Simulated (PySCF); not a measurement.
# CH₉ClSi₃: NMR shifts at several levels of theory, part 2 of 2

PySCF 2.14.0. Atoms count from 0. The steps go on from the part before.

## 8. NMR shieldings: PBE0/cc-pVTZ

The job: settings as JSON, then the geometry in Å.

```
{"job": {"kind": "nmr", "xc": "PBE0", "basis": "cc-pVTZ", "pop": true}, "charge": 0, "multiplicity": 1}
Si    -1.874641     0.960511     0.175280
Si     0.082532    -0.047811    -0.633566
Si     1.969663     0.953376     0.340824
C      0.021774    -1.890884    -0.158322
Cl    -1.531923    -2.603879    -0.700221
H     -3.070224     0.584957    -0.635062
H     -1.723772     2.449117     0.156022
H     -2.074542     0.524952     1.592596
H      0.159637     0.061009    -2.123874
H      1.843584     0.905716     1.831307
H      2.065781     2.382737    -0.087038
H      3.227967     0.244429    -0.051366
H      0.836383    -2.463688    -0.624090
H      0.087098    -2.024153     0.931442
```

With the program's defaults for keys left out, this is: GIAO PBE0/cc-pVTZ NMR shielding, non-relativistic, gas phase.

Log:

```text
coarse grid: 13168 points
cycle   1  E = -1371.6526825282  dE = -1.209e-01  |g| = 2.251e-01  |ddm| = 6.395e+00
cycle   2  E = -1371.6583108666  dE = -5.628e-03  |g| = 1.665e-01  |ddm| = 7.804e-01
cycle   3  E = -1371.6654710343  dE = -7.160e-03  |g| = 4.048e-02  |ddm| = 3.378e-01
cycle   4  E = -1371.6658842515  dE = -4.132e-04  |g| = 1.496e-02  |ddm| = 8.457e-02
cycle   5  E = -1371.6659382867  dE = -5.404e-05  |g| = 4.760e-03  |ddm| = 2.870e-02
cycle   6  E = -1371.6659441833  dE = -5.897e-06  |g| = 1.179e-03  |ddm| = 7.931e-03
final grid: 107080 points
cycle   7  E = -1371.6870154040  dE = -2.619e-05  |g| = 5.361e-03  |ddm| = 6.739e-02
cycle   8  E = -1371.6870090859  dE =  6.318e-06  |g| = 7.214e-03  |ddm| = 1.952e-02
cycle   9  E = -1371.6870224606  dE = -1.337e-05  |g| = 7.329e-04  |ddm| = 1.092e-02
cycle  10  E = -1371.6870226015  dE = -1.410e-07  |g| = 1.166e-04  |ddm| = 1.181e-03
cycle  11  E = -1371.6870226052  dE = -3.627e-09  |g| = 3.911e-05  |ddm| = 2.632e-04
cycle  12  E = -1371.6870226057  dE = -5.127e-10  |g| = 4.882e-06  |ddm| = 7.478e-05
converged SCF energy = -1371.6870226057

GIAO shielding tensors (ppm)
atom      isotropic    diamagn.    paramagn.     s11        s22        s33       span
  0 Si     461.676     886.509    -424.833    457.802    460.789    466.437      8.635
  1 Si     426.375     888.422    -462.048    387.023    408.805    483.296     96.273
  2 Si     464.527     886.912    -422.385    460.606    462.408    470.567      9.961
  3 C      155.386     243.566     -88.180    132.336    141.067    192.755     60.419
  4 Cl     884.645    1145.222    -260.577    772.037    798.655   1083.244    311.207
  5 H       27.300      28.677      -1.377     23.657     26.077     32.167      8.510
  6 H       27.757      29.254      -1.497     24.410     25.809     33.051      8.641
  7 H       27.718      29.577      -1.859     24.944     25.821     32.389      7.445
  8 H       27.030      29.979      -2.949     24.101     25.458     31.530      7.430
  9 H       27.788      29.733      -1.946     24.720     26.210     32.432      7.712
 10 H       27.692      29.120      -1.428     24.501     25.544     33.032      8.531
 11 H       27.651      29.005      -1.354     24.333     25.608     33.012      8.679
 12 H       28.049      28.717      -0.668     21.767     27.992     34.388     12.622
 13 H       28.346      29.803      -1.457     22.779     28.019     34.241     11.462
```

Run time: 45 s. Hardware: 1 thread of Arm Neoverse V1, shared host; peak memory 1.1 GiB.

Key values: δ C3 31.9, Si1 -66.4, Si0 -103.1, Cl4 68, H8 4.26, H5 3.64 ppm (means over like atoms).

## 9. Nuclear shieldings: PBE0/aug-cc-pVDZ

Same as in step 8 but for these lines:

```diff
@@ -1,2 +1,2 @@
-{"job": {"kind": "nmr", "xc": "PBE0", "basis": "cc-pVTZ", "pop": true}, "charge": 0, "multiplicity": 1}
+{"job": {"kind": "nmr", "xc": "PBE0", "basis": "aug-cc-pVDZ", "pop": true}, "charge": 0, "multiplicity": 1}
 Si    -1.874641     0.960511     0.175280
```

Method: GIAO PBE0/aug-cc-pVDZ NMR shielding, non-relativistic, gas phase.

Log:

```text
coarse grid: 13168 points
cycle   1  E = -1371.5890758800  dE = -7.164e-02  |g| = 1.868e-01  |ddm| = 7.384e+00
cycle   2  E = -1371.5933583259  dE = -4.282e-03  |g| = 1.528e-01  |ddm| = 9.709e-01
cycle   3  E = -1371.6007748364  dE = -7.417e-03  |g| = 3.256e-02  |ddm| = 4.159e-01
cycle   4  E = -1371.6010525522  dE = -2.777e-04  |g| = 1.549e-02  |ddm| = 9.083e-02
cycle   5  E = -1371.6011154027  dE = -6.285e-05  |g| = 3.494e-03  |ddm| = 3.387e-02
cycle   6  E = -1371.6011191187  dE = -3.716e-06  |g| = 6.342e-04  |ddm| = 8.126e-03
final grid: 107080 points
cycle   7  E = -1371.6252234491  dE = -7.901e-06  |g| = 4.680e-03  |ddm| = 1.088e-01
cycle   8  E = -1371.6252179886  dE =  5.461e-06  |g| = 6.467e-03  |ddm| = 2.087e-02
cycle   9  E = -1371.6252292712  dE = -1.128e-05  |g| = 5.471e-04  |ddm| = 1.107e-02
cycle  10  E = -1371.6252293649  dE = -9.372e-08  |g| = 7.110e-05  |ddm| = 1.272e-03
cycle  11  E = -1371.6252293664  dE = -1.473e-09  |g| = 2.581e-05  |ddm| = 2.440e-04
cycle  12  E = -1371.6252293666  dE = -2.424e-10  |g| = 3.351e-06  |ddm| = 8.482e-05
converged SCF energy = -1371.6252293666

GIAO shielding tensors (ppm)
atom      isotropic    diamagn.    paramagn.     s11        s22        s33       span
  0 Si     512.229     892.658    -380.429    503.686    508.872    524.129     20.443
  1 Si     470.692     884.894    -414.202    436.574    457.212    518.289     81.715
  2 Si     516.758     893.018    -376.259    508.941    513.395    527.939     18.998
  3 C      162.925     219.113     -56.189    138.839    148.919    201.015     62.176
  4 Cl     898.116    1143.274    -245.159    792.891    817.306   1084.151    291.260
  5 H       27.297      27.916      -0.619     23.540     25.971     32.380      8.839
  6 H       27.785      29.754      -1.969     24.311     25.781     33.263      8.952
  7 H       27.731      29.959      -2.228     24.842     25.716     32.636      7.794
  8 H       27.041      25.431       1.610     23.962     25.439     31.721      7.758
  9 H       27.806      29.733      -1.927     24.619     26.114     32.686      8.067
 10 H       27.719      29.615      -1.896     24.393     25.497     33.267      8.874
 11 H       27.659      29.043      -1.384     24.223     25.501     33.253      9.030
 12 H       28.017      35.148      -7.131     21.662     28.151     34.239     12.577
 13 H       28.329      31.835      -3.505     22.691     28.161     34.137     11.446
```

It took 28 s on 1 thread of Arm Neoverse V1, shared host; peak memory 0.96 GiB.

Key values: δ C3 32.2, Si1 -54.0, Si0 -97.8, Cl4 70, H8 4.35, H5 3.73 ppm (means over like atoms).

## 10. Shielding tensors: PBE0/IGLO-III

Same as in step 9 but for these lines:

```diff
@@ -1,2 +1,2 @@
-{"job": {"kind": "nmr", "xc": "PBE0", "basis": "aug-cc-pVDZ", "pop": true}, "charge": 0, "multiplicity": 1}
+{"job": {"kind": "nmr", "xc": "PBE0", "basis": "IGLO-III", "pop": true}, "charge": 0, "multiplicity": 1}
 Si    -1.874641     0.960511     0.175280
```

Method: GIAO PBE0/IGLO-III NMR shielding, non-relativistic, gas phase.

Log:

```text
coarse grid: 13168 points
cycle   1  E = -1371.6365046115  dE = -2.217e-01  |g| = 3.062e-01  |ddm| = 2.698e+00
cycle   2  E = -1371.6427524661  dE = -6.248e-03  |g| = 1.756e-01  |ddm| = 5.403e-01
cycle   3  E = -1371.6488472993  dE = -6.095e-03  |g| = 6.566e-02  |ddm| = 3.037e-01
cycle   4  E = -1371.6498187207  dE = -9.714e-04  |g| = 1.399e-02  |ddm| = 7.626e-02
cycle   5  E = -1371.6498570841  dE = -3.836e-05  |g| = 6.525e-03  |ddm| = 1.358e-02
cycle   6  E = -1371.6498677430  dE = -1.066e-05  |g| = 1.412e-03  |ddm| = 5.025e-03
cycle   7  E = -1371.6498682589  dE = -5.159e-07  |g| = 1.644e-04  |ddm| = 1.159e-03
final grid: 107080 points
cycle   8  E = -1371.6702665341  dE = -7.318e-05  |g| = 5.122e-03  |ddm| = 2.263e-02
cycle   9  E = -1371.6702633927  dE =  3.141e-06  |g| = 5.667e-03  |ddm| = 7.590e-03
cycle  10  E = -1371.6702709093  dE = -7.517e-06  |g| = 1.191e-03  |ddm| = 4.475e-03
cycle  11  E = -1371.6702712245  dE = -3.152e-07  |g| = 2.109e-04  |ddm| = 9.930e-04
cycle  12  E = -1371.6702712333  dE = -8.738e-09  |g| = 5.895e-05  |ddm| = 3.157e-04
cycle  13  E = -1371.6702712342  dE = -9.495e-10  |g| = 9.157e-06  |ddm| = 7.422e-05
converged SCF energy = -1371.6702712342

GIAO shielding tensors (ppm)
atom      isotropic    diamagn.    paramagn.     s11        s22        s33       span
  0 Si     451.600     888.759    -437.159    447.185    450.086    457.529     10.344
  1 Si     409.923     890.860    -480.936    371.363    392.890    465.517     94.154
  2 Si     454.870     888.969    -434.099    450.428    452.678    461.504     11.076
  3 C      151.976     251.437     -99.460    128.898    137.558    189.472     60.574
  4 Cl     873.807    1145.411    -271.604    749.630    780.449   1091.342    341.713
  5 H       27.274      28.997      -1.724     23.689     26.126     32.005      8.316
  6 H       27.701      29.544      -1.843     24.419     25.793     32.890      8.471
  7 H       27.655      29.738      -2.083     24.923     25.817     32.223      7.299
  8 H       26.997      30.945      -3.948     24.121     25.461     31.407      7.286
  9 H       27.756      29.798      -2.042     24.774     26.200     32.295      7.522
 10 H       27.655      29.378      -1.723     24.524     25.550     32.892      8.368
 11 H       27.629      29.268      -1.639     24.385     25.645     32.856      8.471
 12 H       28.112      29.026      -0.914     21.826     28.145     34.365     12.539
 13 H       28.388      30.313      -1.924     22.780     28.118     34.267     11.486
```

It took 43 s on 1 thread of Arm Neoverse V1, shared host; peak memory 1.1 GiB.

In short: δ C3 31.8, Si1 -64.6, Si0 -107.9, Cl4 71, H8 4.38, H5 3.76 ppm (means over like atoms).

## 11. NMR shieldings: PBE0/pcSseg-0

Same as in step 10 but for these lines:

```diff
@@ -1,2 +1,2 @@
-{"job": {"kind": "nmr", "xc": "PBE0", "basis": "IGLO-III", "pop": true}, "charge": 0, "multiplicity": 1}
+{"job": {"kind": "nmr", "xc": "PBE0", "basis": "pcSseg-0", "pop": true}, "charge": 0, "multiplicity": 1}
 Si    -1.874641     0.960511     0.175280
```

Method: GIAO PBE0/pcSseg-0 NMR shielding, non-relativistic, gas phase.

Log:

```text
coarse grid: 13168 points
cycle   1  E = -1369.7857403407  dE = -1.946e-01  |g| = 2.159e-01  |ddm| = 3.507e+00
cycle   2  E = -1369.7891753593  dE = -3.435e-03  |g| = 2.024e-01  |ddm| = 8.053e-01
cycle   3  E = -1369.8013670519  dE = -1.219e-02  |g| = 3.750e-02  |ddm| = 3.922e-01
cycle   4  E = -1369.8016927606  dE = -3.257e-04  |g| = 1.375e-02  |ddm| = 6.062e-02
cycle   5  E = -1369.8017456494  dE = -5.289e-05  |g| = 1.175e-03  |ddm| = 1.825e-02
cycle   6  E = -1369.8017460408  dE = -3.914e-07  |g| = 4.513e-04  |ddm| = 2.761e-03
final grid: 107080 points
cycle   7  E = -1369.9513973523  dE = -6.566e-06  |g| = 2.906e-03  |ddm| = 1.392e-02
cycle   8  E = -1369.9513959704  dE =  1.382e-06  |g| = 3.687e-03  |ddm| = 7.553e-03
cycle   9  E = -1369.9513995712  dE = -3.601e-06  |g| = 3.136e-04  |ddm| = 4.435e-03
cycle  10  E = -1369.9513995984  dE = -2.719e-08  |g| = 2.965e-05  |ddm| = 5.552e-04
cycle  11  E = -1369.9513995986  dE = -2.401e-10  |g| = 1.043e-05  |ddm| = 7.537e-05
converged SCF energy = -1369.9513995986

GIAO shielding tensors (ppm)
atom      isotropic    diamagn.    paramagn.     s11        s22        s33       span
  0 Si     498.485     879.550    -381.065    482.457    490.109    522.888     40.431
  1 Si     461.018     880.597    -419.579    396.657    440.776    545.623    148.966
  2 Si     504.625     880.329    -375.704    491.264    494.610    528.000     36.736
  3 C      163.957     258.981     -95.024    135.751    150.488    205.630     69.879
  4 Cl     883.854    1145.503    -261.649    752.019    812.758   1086.785    334.767
  5 H       29.133      28.355       0.779     24.784     27.757     34.860     10.076
  6 H       29.791      28.991       0.800     25.775     27.764     35.835     10.060
  7 H       29.461      28.674       0.787     26.026     27.526     34.830      8.804
  8 H       28.878      29.672      -0.794     25.183     27.134     34.317      9.134
  9 H       29.543      29.134       0.409     25.835     27.927     34.867      9.031
 10 H       29.686      29.113       0.573     25.753     27.455     35.851     10.098
 11 H       29.491      29.241       0.249     25.430     27.367     35.676     10.246
 12 H       30.355      32.300      -1.945     23.237     30.397     37.431     14.194
 13 H       30.649      31.645      -0.995     24.397     30.777     36.774     12.377
```

It took 6.6 s on 1 thread of Arm Neoverse V1, shared host; peak memory 0.49 GiB.

Key values: δ C3 29.6, Si1 -112.5, Si0 -153.0, Cl4 69, H8 3.95, H5 3.31 ppm (means over like atoms).

## 12. Comparing the runs: NMR shifts

Shifts (ppm), means over like atoms, with basis size and wall time:

| run | C3 | H8 | H5 | H12 | Si1 | Si0 | Cl4 | functions | time |
| --- | --- | --- | --- | --- | --- | --- | --- | --- | --- |
| PBE0/6-31G* | 27.8 | 4.26 | 3.72 | 2.76 | -38.8 | -72.3 | 39 | 104 | 11 s |
| PBE0/6-311+G(2d,p) | 32.3 | 4.48 | 3.87 | 3.13 | -64.3 | -106.3 | 76 | 221 | 27 s |
| PBE0/def2-SVP | 28.3 | 4.10 | 3.54 | 2.67 | -67.2 | -99.9 | 59 | 131 | 12 s |
| PBE0/def2-TZVP | 31.3 | 4.48 | 3.87 | 3.05 | -67.2 | -108.9 | 72 | 233 | 30 s |
| PBE0/cc-pVDZ | 31.7 | 4.12 | 3.55 | 2.91 | -53.2 | -92.0 | 62 | 131 | 14 s |
| PBE0/cc-pVTZ | 31.9 | 4.26 | 3.64 | 3.09 | -66.4 | -103.1 | 68 | 292 | 45 s |
| PBE0/aug-cc-pVDZ | 32.2 | 4.35 | 3.73 | 3.22 | -54.0 | -97.8 | 70 | 212 | 28 s |
| PBE0/IGLO-III | 31.8 | 4.38 | 3.76 | 3.12 | -64.6 | -107.9 | 71 | 301 | 43 s |
| PBE0/pcSseg-0 | 29.6 | 3.95 | 3.31 | 2.33 | -112.5 | -153.0 | 69 | 79 | 6.6 s |

## 13. Results

The summary covers parts 1 to 2.

| quantity | value |
| --- | --- |
| point group | C1 |
| rotational constants (main isotopes) | 2.25, 1.06, 0.77 GHz |
| ¹³C shifts against TMS (PBE0/6-31G*) | 27.8 ppm |
| ¹H shifts against TMS (PBE0/6-31G*, means over atoms taken as alike) | 4.26, 3.72, 2.76 ppm |
| ²⁹Si shifts against TMS (PBE0/6-31G*, means over atoms taken as alike) | -38.8, -72.3 ppm |
| ³⁵Cl shifts against HCl (PBE0/6-31G*) | 39 ppm |
| range of the shift of Si0 | -153.0 to -72.3 ppm |

**Reading.** Single values in the summary come from the first run of each kind that ended normally (PBE0/6-31G*), which need not be the best level. The optimisation took 11 steps and gained 0.277 eV; among the close pairs (by a distance rule), C3–H12 changed most, from 1.041 to 1.099 Å. At PBE0/6-31G*: The largest span, 304 ppm, is at Cl4, where the paramagnetic term is -255 ppm. In ppm, Si0 (with its like atoms) moves most: its shift spreads over 80.7 ppm, from -153.0 (PBE0/pcSseg-0) to -72.3 (PBE0/6-31G*). Most of that comes from the computed reference, not from the atom's own shielding.
